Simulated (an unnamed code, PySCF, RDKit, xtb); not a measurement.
# Solving [C2H8BO2]+, step by step, part 2 of 2

Given the formula [C2H8BO2]+ (charge +1) and nothing else, which arrangement of the atoms is the most stable in the gas at 600 K, and what are its properties?

xtb, the unnamed code and PySCF; isolated molecules.

## (11) c301c at MP2/def2-TZVPP

The input, input.yaml:

```yaml
crystal:
  periodic: [false, false, false]
  atoms:
    - symbol: C
      position_ang: [1.051029, 1.838942, -0.607025]
    - symbol: C
      position_ang: [-0.417687, 1.632472, -0.235800]
    - symbol: B
      position_ang: [-0.685117, 0.917861, 1.109654]
    - symbol: O
      position_ang: [-1.748320, 0.549203, 1.794606]
    - symbol: O
      position_ang: [0.528626, 0.518726, 1.874010]
    - symbol: H
      position_ang: [1.147925, 2.351310, -1.573819]
    - symbol: H
      position_ang: [1.591940, 0.883395, -0.718727]
    - symbol: H
      position_ang: [1.581092, 2.474098, 0.123492]
    - symbol: H
      position_ang: [-0.942736, 1.057365, -1.021085]
    - symbol: H
      position_ang: [-0.953164, 2.599580, -0.204632]
    - symbol: H
      position_ang: [-2.621715, 0.738763, 1.428650]
    - symbol: H
      position_ang: [1.422998, 0.702684, 1.533736]
    - symbol: H
      position_ang: [0.483878, 0.061636, 2.734023]
basis:
  gaussian:
    orbitals: def2-TZVPP
total_charge: 1
correlation:
  method: mp2
  frozen_orbitals: {O: 1, C: 1, H: 0, B: 1}
```

On the command line:

```bash
dft run input.yaml --threads 2 --pin off --max-ram 4350MiB --events-out events.jsonl --progress --plain --runs-dir runs
```

Log (excerpt; [...] marks lines left out):

```text
Warning: RAYON_NUM_THREADS=2 ignored (pool sized by the plan → 2); use --threads N
Functional definition: HF
  name "HF"
[...]
1591 factors; integrals over basis functions are off by at most 9.9e-4 eV
[...]
mean field -6932.46578695 eV, -254.7634186763 hartree, gradient 8.9e-7 eV, S^2 0.000000; 0 other end points of the search recorded, 0 dependent functions left out
5 core orbitals not correlated: weight in the atoms' cores, before any rotation towards them, 1.000 or more for the frozen orbitals, at most 0.000 for the correlated occupied ones
reference -6932.46578695 eV, -254.7634186763 hartree; 15, 15 occupied and 247, 247 virtual orbitals, 1591 factors
second order -25.12913720 eV of doubles, -0.00000000 eV of singles
Total energy: -6957.59492415 eV, -255.6868974353 hartree
```

Run time: 5.1 s. Hardware: 2 threads of Arm Neoverse V2, shared host; peak memory 0.67 GiB.

## (12) c343a at CCSD(T)/def2-SVP

The input, input.yaml:

```yaml
basis:
  gaussian: {orbitals: def2-SVP}
crystal:
  periodic: [false, false, false]
  atoms:
    - {symbol: C, position_ang: [0.614574, -0.029189, -1.595183]}
    - {symbol: C, position_ang: [-1.118952, -1.246290, 1.778290]}
    - {symbol: B, position_ang: [0.052024, -0.806182, 0.871213]}
    - {symbol: O, position_ang: [-0.286882, -0.506060, -0.534955]}
    - {symbol: O, position_ang: [1.340143, -0.599350, 1.076689]}
    - {symbol: H, position_ang: [0.597868, -0.770450, -2.401854]}
    - {symbol: H, position_ang: [0.253877, 0.952866, -1.920862]}
    - {symbol: H, position_ang: [1.604077, 0.039680, -1.134967]}
    - {symbol: H, position_ang: [-1.212036, -0.624322, -0.804916]}
    - {symbol: H, position_ang: [-1.857707, -1.882998, 1.266668]}
    - {symbol: H, position_ang: [-0.761430, -1.793552, 2.662475]}
    - {symbol: H, position_ang: [-1.655750, -0.354452, 2.148436]}
    - {symbol: H, position_ang: [1.683004, -0.765551, 1.963519]}
total_charge: 1
correlation: {method: ccsd_t, frozen_orbitals: {O: 1, C: 1, H: 0, B: 1}}
```

On the command line:

```bash
dft run input.yaml --threads 2 --pin off --max-ram 4350MiB --events-out events.jsonl --progress --plain --runs-dir runs
```

Log (excerpt; [...] marks lines left out):

```text
Warning: RAYON_NUM_THREADS=2 ignored (pool sized by the plan → 2); use --threads N
[... 2 set-up lines as earlier in the session ...]
[...]
1110 factors; integrals over basis functions are off by at most 1.4e-3 eV
[...]
mean field -6924.41797063 eV, -254.4676668814 hartree, gradient 6.4e-7 eV, S^2 0.000000; 0 other end points of the search recorded, 0 dependent functions left out
5 core orbitals not correlated: weight in the atoms' cores, before any rotation towards them, 1.000 or more for the frozen orbitals, at most 0.000 for the correlated occupied ones
reference -6924.41797063 eV, -254.4676668814 hartree; 15, 15 occupied and 90, 90 virtual orbitals, 1110 factors
second order -20.00018723 eV of doubles, -0.00000000 eV of singles
cycle   1  -20.76600928 eV  change   -7.7e-1 eV  update   9.3e-2
[...]
cycle   8  -21.36138123 eV  change    3.1e-5 eV  update   3.7e-5
perturbative correction -0.52575834 eV, -0.0193212628 hartree
Total energy: -6946.30511020 eV, -255.2720044251 hartree
```

Wall time 9.6 s (2 threads of Arm Neoverse V2, shared host); peak memory 0.58 GiB.

## (13) The ranking

Energies in kcal/mol from c343a; G adds the thermal terms to the CCSD(T)/def2-SVP + MP2/def2-TZVPP - MP2/def2-SVP energy. The columns left of the relaxed level are at the tight-binding geometries.

| label | SMILES | spin | GFN2-xTB | HF/STO-3G | r2SCAN-D4/def2-SVP | PBE0-D3(BJ)/def2-SVP | HF/def2-SVP | MP2/def2-SVP | CCSD(T)/def2-SVP + MP2/def2-TZVPP - MP2/def2-SVP | G | share at equilibrium | T1 |
| --- | --- | --- | --- | --- | --- | --- | --- | --- | --- | --- | --- | --- |
| c343a | C[OH+]B(C)O | singlet | 0.0 | 0.0 | 0.0 | 0.0 | 0.0 | 0.0 | 0.0 | 0.0 | 51.1 % | 0.011 |
| c301c | CCB(O)[OH2+] | singlet | 2.0 | 8.1 | -0.4 | -2.6 | 1.9 | -2.7 | -1.6 | 0.1 | 47.9 % | 0.011 |
| c221a | COB(C)[OH2+] | singlet | 2.4 | 4.1 | 4.8 | 5.4 | 6.6 | 5.8 | 6.1 | 4.8 | 0.9 % | 0.012 |

Lowest found: c343a, `C[OH+]B(C)O`, a singlet of point group C1. Bond lengths: C2–B3 1.545 Å, C1–O4 1.471 Å, B3–O4 1.477 Å, B3–O5 1.321 Å, C1–H6 1.096 Å, C1–H7 1.096 Å, C1–H8 1.093 Å, O4–H9 0.971 Å, C2–H10 1.101 Å, C2–H11 1.100 Å, C2–H12 1.105 Å, O5–H13 0.965 Å. Some angles: C2–B3–O4 116.3°, C2–B3–O5 133.8°, O4–B3–O5 109.9°, C1–O4–B3 127.7°, B3–C2–H10 113.6°, B3–C2–H11 111.6°, B3–C2–H12 109.6°, C1–O4–H9 115.0°, B3–O4–H9 117.3°, O4–C1–H6 107.6°.

```xyz
13

C     0.6146   -0.0292   -1.5952
C    -1.1190   -1.2463    1.7783
B     0.0520   -0.8062    0.8712
O    -0.2869   -0.5061   -0.5350
O     1.3401   -0.5994    1.0767
H     0.5979   -0.7704   -2.4019
H     0.2539    0.9529   -1.9209
H     1.6041    0.0397   -1.1350
H    -1.2120   -0.6243   -0.8049
H    -1.8577   -1.8830    1.2667
H    -0.7614   -1.7936    2.6625
H    -1.6558   -0.3545    2.1484
H     1.6830   -0.7656    1.9635
```

## (14) Density, orbitals and dipole (PBE0/def2-SVPD)

input.yaml, as its differences from that of step 12:

```diff
@@ -1,3 +1 @@
-basis:
-  gaussian: {orbitals: def2-SVP}
 crystal:
@@ -18,3 +16,6 @@
     - {symbol: H, position_ang: [1.683004, -0.765551, 1.963519]}
+basis:
+  gaussian: {orbitals: def2-SVPD}
+hamiltonian: {xc: {name: PBE0}}
 total_charge: 1
-correlation: {method: ccsd_t, frozen_orbitals: {O: 1, C: 1, H: 0, B: 1}}
+output: {forces: true, orbitals: {seedname: orbitals}}
```

On the command line:

```bash
dft run input.yaml --threads 2 --pin off --max-ram 4350MiB --events-out events.jsonl --progress --plain --runs-dir runs
```

Log (excerpt; [...] marks lines left out):

```text
Warning: RAYON_NUM_THREADS=2 ignored (pool sized by the plan → 2); use --threads N
[... 2 set-up lines as earlier in the session ...]
[...]
1379 factors; their error is unknown
[...]
mean field -6957.44050619 eV, -255.6812226799 hartree, gradient 1.5e-5 eV, S^2 0.000000; 0 other end points of the search recorded, 0 dependent functions left out
[...]
reference -6957.44054393 eV, -255.6812240668 hartree; 20, 20 occupied and 150, 150 virtual orbitals, 1379 factors
[...]
Atom 8 at    -1.212036    -0.624322    -0.804916 Å, force     0.144893     0.017190     0.038544 eV/Å
Atom 9 at    -1.857707    -1.882998     1.266668 Å, force     0.011056     0.022698     0.008418 eV/Å
Atom 10 at    -0.761430    -1.793552     2.662475 Å, force    -0.014181     0.014632    -0.030094 eV/Å
Atom 11 at    -1.655750    -0.354452     2.148436 Å, force     0.007670    -0.035463    -0.017710 eV/Å
Atom 12 at     1.683004    -0.765551     1.963519 Å, force    -0.000382     0.028603    -0.119757 eV/Å
Dipole moment:    -0.251547     0.033746    -0.286812 e Å
```

Run time: 4.2 s. Hardware: 2 threads of Arm Neoverse V2, shared host.

## (15) Frequencies after a tight-binding relaxation (GFN2-xTB)

The input, start.xyz:

```xyz
13
c343a
C      0.614574    -0.029189    -1.595183
C     -1.118952    -1.246290     1.778290
B      0.052024    -0.806182     0.871213
O     -0.286882    -0.506060    -0.534955
O      1.340143    -0.599350     1.076689
H      0.597868    -0.770450    -2.401854
H      0.253877     0.952866    -1.920862
H      1.604077     0.039680    -1.134967
H     -1.212036    -0.624322    -0.804916
H     -1.857707    -1.882998     1.266668
H     -0.761430    -1.793552     2.662475
H     -1.655750    -0.354452     2.148436
H      1.683004    -0.765551     1.963519
```

On the command line:

```bash
xtb start.xyz --gfn 2 --ohess tight --chrg 1
```

Log (excerpt; [...] marks lines left out):

```text
[...]
         ::                     SUMMARY                     ::
         :::::::::::::::::::::::::::::::::::::::::::::::::::::
         :: total energy             -17.347187448546 Eh    ::
         :: gradient norm              0.000244710456 Eh/a0 ::
         :: HOMO-LUMO gap              6.730059634517 eV    ::
         ::.................................................::
         :: SCC energy               -17.527339640972 Eh    ::
         :: -> isotropic ES            0.138025842933 Eh    ::
         :: -> anisotropic ES         -0.003573998329 Eh    ::
         :: -> anisotropic XC          0.005442932147 Eh    ::
         :: -> dispersion             -0.004543869961 Eh    ::
         :: repulsion energy           0.180152192426 Eh    ::
         :: add. restraining           0.000000000000 Eh    ::
         :: total charge               1.000000000000 e     ::
         :::::::::::::::::::::::::::::::::::::::::::::::::::::
[...]
          | TOTAL ENERGY              -17.347187448547 Eh   |
          | TOTAL ENTHALPY            -17.232495187336 Eh   |
          | TOTAL FREE ENERGY         -17.272655110306 Eh   |
          | GRADIENT NORM               0.000244661384 Eh/α |
[...]
```

## (16) Electronic excitations (TD-B3LYP/def2-SVPD)

An in-house driver calls PySCF's response routines at TD-B3LYP/def2-SVPD; it has no typed input.

Log:

```text
coarse grid: 10392 points
cycle   1  E = -255.8309235523  dE =  7.181e-01  |g| = 7.217e-01  |ddm| = 5.146e+00
cycle   2  E = -255.6946811838  dE =  1.362e-01  |g| = 1.112e+00  |ddm| = 1.652e+00
cycle   3  E = -255.9278626944  dE = -2.332e-01  |g| = 1.363e-01  |ddm| = 9.890e-01
cycle   4  E = -255.9313929707  dE = -3.530e-03  |g| = 4.353e-02  |ddm| = 1.611e-01
cycle   5  E = -255.9317818752  dE = -3.889e-04  |g| = 1.145e-02  |ddm| = 4.873e-02
cycle   6  E = -255.9318052204  dE = -2.335e-05  |g| = 3.900e-03  |ddm| = 1.213e-02
cycle   7  E = -255.9318082327  dE = -3.012e-06  |g| = 4.175e-04  |ddm| = 3.918e-03
final grid: 99016 points
cycle   8  E = -255.9846371834  dE = -5.066e-05  |g| = 4.902e-03  |ddm| = 8.840e-02
cycle   9  E = -255.9846360661  dE =  1.117e-06  |g| = 5.363e-03  |ddm| = 1.324e-02
cycle  10  E = -255.9846433448  dE = -7.279e-06  |g| = 3.774e-04  |ddm| = 6.440e-03
cycle  11  E = -255.9846433586  dE = -1.377e-08  |g| = 2.834e-04  |ddm| = 5.800e-04
cycle  12  E = -255.9846433731  dE = -1.457e-08  |g| = 3.623e-05  |ddm| = 2.359e-04
cycle  13  E = -255.9846433733  dE = -2.157e-10  |g| = 1.690e-05  |ddm| = 5.284e-05
converged SCF energy = -255.9846433733

Static polarisability (au): isotropic 44.221, principal 35.885 44.984 51.794

Singlet excitations
state   eV       nm        f      main configurations
  1   8.5497    145.0   0.01236   H->L 0.61, H->L+1 0.36
  2   8.6017    144.1   0.01672   H->L+1 0.60, H->L 0.38
  3   8.8146    140.7   0.00219   H-1->L 0.78, H-2->L 0.20
  4   9.1241    135.9   0.00367   H-2->L 0.77, H-1->L 0.20
  5   9.3652    132.4   0.03151   H-3->L 0.95
  6   9.4496    131.2   0.00337   H-3->L+1 0.92
  7   9.6183    128.9   0.08113   H-1->L+1 0.76, H->L+2 0.09
  8   9.7492    127.2   0.10382   H-2->L+1 0.73, H->L+2 0.20

Triplet excitations (Tamm-Dancoff, eV): 7.8686 8.1785 8.4333
```

The roots found:

| excited state | energy (eV) | strength |
| --- | --- | --- |
| 1 | 8.550 | 0.0124 |
| 2 | 8.602 | 0.0167 |
| 3 | 8.815 | 0.0022 |
| 4 | 9.124 | 0.0037 |
| 5 | 9.365 | 0.0315 |
| 6 | 9.450 | 0.0034 |
| 7 | 9.618 | 0.0811 |
| 8 | 9.749 | 0.1038 |

## (17) NMR shieldings (GIAO PBE0/pcSseg-1)

An in-house driver calls PySCF's response routines at GIAO PBE0/pcSseg-1; it has no typed input.

Log:

```text
coarse grid: 10392 points
cycle   1  E = -255.6931212786  dE =  7.667e-01  |g| = 6.703e-01  |ddm| = 2.848e+00
cycle   2  E = -255.6203594827  dE =  7.276e-02  |g| = 9.285e-01  |ddm| = 8.980e-01
cycle   3  E = -255.7741006081  dE = -1.537e-01  |g| = 1.121e-01  |ddm| = 5.828e-01
cycle   4  E = -255.7762758649  dE = -2.175e-03  |g| = 3.721e-02  |ddm| = 7.926e-02
cycle   5  E = -255.7765511687  dE = -2.753e-04  |g| = 8.397e-03  |ddm| = 2.232e-02
cycle   6  E = -255.7765621112  dE = -1.094e-05  |g| = 3.231e-03  |ddm| = 5.425e-03
cycle   7  E = -255.7765640618  dE = -1.951e-06  |g| = 3.810e-04  |ddm| = 1.826e-03
final grid: 99016 points
cycle   8  E = -255.8222194498  dE = -3.382e-05  |g| = 9.732e-03  |ddm| = 1.732e-02
cycle   9  E = -255.8222066437  dE =  1.281e-05  |g| = 1.300e-02  |ddm| = 1.174e-02
cycle  10  E = -255.8222381367  dE = -3.149e-05  |g| = 1.105e-03  |ddm| = 6.805e-03
cycle  11  E = -255.8222383776  dE = -2.410e-07  |g| = 1.435e-04  |ddm| = 7.283e-04
cycle  12  E = -255.8222383803  dE = -2.698e-09  |g| = 8.181e-05  |ddm| = 1.068e-04
cycle  13  E = -255.8222383815  dE = -1.152e-09  |g| = 2.127e-05  |ddm| = 5.051e-05
cycle  14  E = -255.8222383816  dE = -7.537e-11  |g| = 4.079e-06  |ddm| = 1.223e-05
converged SCF energy = -255.8222383816

GIAO shielding tensors (ppm)
atom      isotropic    diamagn.    paramagn.     s11        s22        s33       span
  0 C      118.718     246.686    -127.968     74.985     95.473    185.696    110.711
  1 C      188.598     256.775     -68.176    180.209    185.948    199.639     19.430
  2 B       68.108     195.543    -127.435     13.856     81.346    109.123     95.267
  3 O      254.178     397.978    -143.800    215.215    235.155    312.166     96.951
  4 O      181.609     389.737    -208.128     20.891    230.515    293.420    272.529
  5 H       26.664      26.644       0.020     22.797     24.375     32.821     10.023
  6 H       26.677      28.097      -1.420     22.796     24.369     32.866     10.069
  7 H       25.439      28.109      -2.670     21.159     25.145     30.013      8.854
  8 H       26.039      32.861      -6.822     15.867     24.833     37.417     21.549
  9 H       30.501      29.573       0.927     25.783     28.624     37.095     11.313
 10 H       29.942      27.211       2.731     25.176     27.445     37.206     12.031
 11 H       30.029      29.795       0.234     25.973     26.875     37.239     11.266
 12 H       24.640      29.093      -4.453     19.221     21.024     33.674     14.452
```

Isotropic shieldings, averaged over atoms that the bond graph makes equivalent (absolute, not shifts):

| atoms | shielding (ppm) |
| --- | --- |
| C1 | 118.7 |
| C2 | 188.6 |
| B3 | 68.1 |
| O4 | 254.2 |
| O5 | 181.6 |
| H6, H7, H8 | 26.26 |
| H9 | 26.04 |
| H10, H11, H12 | 30.16 |
| H13 | 24.64 |

## (18) One electron fewer at the same geometry (PBE0/def2-SVPD)

input.yaml, as its differences from that of step 14:

```diff
@@ -17,5 +17,9 @@
 basis:
-  gaussian: {orbitals: def2-SVPD}
-hamiltonian: {xc: {name: PBE0}}
-total_charge: 1
-output: {forces: true, orbitals: {seedname: orbitals}}
+  gaussian:
+    orbitals: def2-SVPD
+total_charge: 2
+magnetization:
+  spin_polarized: true
+  initial_magnetization: 1
+hamiltonian:
+  xc: {name: PBE0}
```

On the command line:

```bash
dft run input.yaml --threads 2 --pin off --max-ram 4350MiB --events-out events.jsonl --progress --plain --runs-dir runs
```

Log (excerpt; [...] marks lines left out):

```text
Warning: RAYON_NUM_THREADS=2 ignored (pool sized by the plan → 2); use --threads N
[... 2 set-up lines as earlier in the session ...]
[...]
1379 factors; their error is unknown
[...]
mean field -6940.03037324 eV, -255.0414120952 hartree, gradient 6.3e-6 eV, S^2 0.755887; 14 other end points of the search recorded, 0 dependent functions left out
reference -6940.03041365 eV, -255.0414135800 hartree; 20, 19 occupied and 150, 151 virtual orbitals, 1379 factors
Total energy: -6940.03041365 eV, -255.0414135800 hartree
```

Run time: 27 s. Hardware: 2 threads of Arm Neoverse V2, shared host; peak memory 0.5 GiB.

Difference from the parent: 17.41 eV.

## (19) One electron more at the same geometry (PBE0/def2-SVPD)

input.yaml, as its differences from that of step 18:

```diff
@@ -17,9 +17,5 @@
 basis:
-  gaussian:
-    orbitals: def2-SVPD
-total_charge: 2
-magnetization:
-  spin_polarized: true
-  initial_magnetization: 1
-hamiltonian:
-  xc: {name: PBE0}
+  gaussian: {orbitals: def2-SVPD}
+magnetization: {spin_polarized: true, initial_magnetization: 1}
+scf: {lower_state_search: "off"}
+hamiltonian: {xc: pbe0}
```

On the command line:

```bash
dft run input.yaml --threads 2 --pin off --max-ram 4350MiB --events-out events.jsonl --progress --plain --runs-dir runs
```

Log (excerpt; [...] marks lines left out):

```text
Warning: RAYON_NUM_THREADS=2 ignored (pool sized by the plan → 2); use --threads N
[... 2 set-up lines as earlier in the session ...]
[...]
1379 factors; their error is unknown
[...]
mean field -6960.95719652 eV, -255.8104586660 hartree, gradient 5.4e-6 eV, S^2 0.750497; 0 other end points of the search recorded, 0 dependent functions left out
reference -6960.95724315 eV, -255.8104603794 hartree; 21, 20 occupied and 149, 150 virtual orbitals, 1379 factors
Total energy: -6960.95724315 eV, -255.8104603794 hartree
Checks for a lower state left out: stability, starts, cluster_reference, orbital_swaps, neighbouring_geometries, increment
```

It took 4.8 s on 2 threads of Arm Neoverse V2, shared host.

Parent less the species with the added electron: 3.52 eV.

## (20) The triplet at the same geometry (PBE0/def2-SVPD)

input.yaml, as its differences from that of step 19:

```diff
@@ -17,5 +17,9 @@
 basis:
-  gaussian: {orbitals: def2-SVPD}
-magnetization: {spin_polarized: true, initial_magnetization: 1}
-scf: {lower_state_search: "off"}
-hamiltonian: {xc: pbe0}
+  gaussian:
+    orbitals: def2-SVPD
+hamiltonian:
+  xc: {name: PBE0}
+total_charge: 1
+magnetization:
+  spin_polarized: true
+  initial_magnetization: 2
```

On the command line:

```bash
dft run input.yaml --threads 2 --pin off --max-ram 4350MiB --events-out events.jsonl --progress --plain --runs-dir runs
```

Log (excerpt; [...] marks lines left out):

```text
Warning: RAYON_NUM_THREADS=2 ignored (pool sized by the plan → 2); use --threads N
[... 2 set-up lines as earlier in the session ...]
[...]
1379 factors; their error is unknown
[...]
mean field -6949.49763396 eV, -255.3893275095 hartree, gradient 2.1e-6 eV, S^2 2.006063; 4 other end points of the search recorded, 0 dependent functions left out
reference -6949.49767157 eV, -255.3893288916 hartree; 21, 19 occupied and 149, 151 virtual orbitals, 1379 factors
Total energy: -6949.49767157 eV, -255.3893288916 hartree
```

It took 18 s on 2 threads of Arm Neoverse V2, shared host; peak memory 0.69 GiB.

It lies 7.94 eV above the singlet.

## (21) What came out

What follows sums up all 2 parts.

```
                                                       quantity                                                                     value
                                         lowest structure found                                                  C[OH+]B(C)O, singlet, C1
                                                  next finalist                           CCB(O)[OH2+], singlet, 0.1 kcal/mol higher in G
                      share at equilibrium, among the finalists                                                                    51.1 %
                                                         funnel  96 starts, 75 minima at GFN2-xTB, 18 screening runs, 6 relaxed, 3 ranked
harmonic wavenumbers, lowest and highest (PBE0-D3(BJ)/def2-SVP)                                                          37 and 3893 cm⁻¹
                            rotational constants, same geometry                                               0.2801, 0.1177, 0.0856 cm⁻¹
                                   HOMO energy (PBE0/def2-SVPD)                                                                 -15.06 eV
                                   LUMO energy (PBE0/def2-SVPD)                                                                  -4.92 eV
                                 HOMO–LUMO gap (PBE0/def2-SVPD)                                                                  10.14 eV
                         lowest excitation (TD-B3LYP/def2-SVPD)                                                       8.55 eV (f = 0.012)
                   strongest of the states computed, same level                                                       9.75 eV (f = 0.104)
            lowest triplet excitation, same level, Tamm-Dancoff                                                                   7.87 eV
                                     vertical ionisation energy                                                                  17.41 eV
                 vertical recombination energy (electron added)                                                                   3.52 eV
                                  vertical triplet less singlet                                                                  +7.94 eV
```

In words: `C[OH+]B(C)O` comes out lowest. Its margin of 0.1 kcal/mol is inside the likely error of CCSD(T)/def2-SVP + MP2/def2-TZVPP - MP2/def2-SVP with harmonic terms (about 1.5 kcal/mol), so the order of the first two is not settled. The thermal terms turn the order: in electronic energy alone `CCB(O)[OH2+]` is lowest. With modes this soft, harmonic terms can't settle so small a difference. HF/STO-3G and HF/def2-SVP already put its bonding pattern lowest among the structures in one piece; GFN2-xTB favours the singlet CC[OH+]BO (c391c, not a finalist); r2SCAN-D4/def2-SVP, PBE0-D3(BJ)/def2-SVP and MP2/def2-SVP favour the singlet CCB(O)[OH2+]. One minimum inside the window was never screened. The search is not exhaustive (a finite list of starts, one conformer a finalist), so a lower isomer can't be ruled out. Patterns outside the rules of the enumeration were met only by chance.
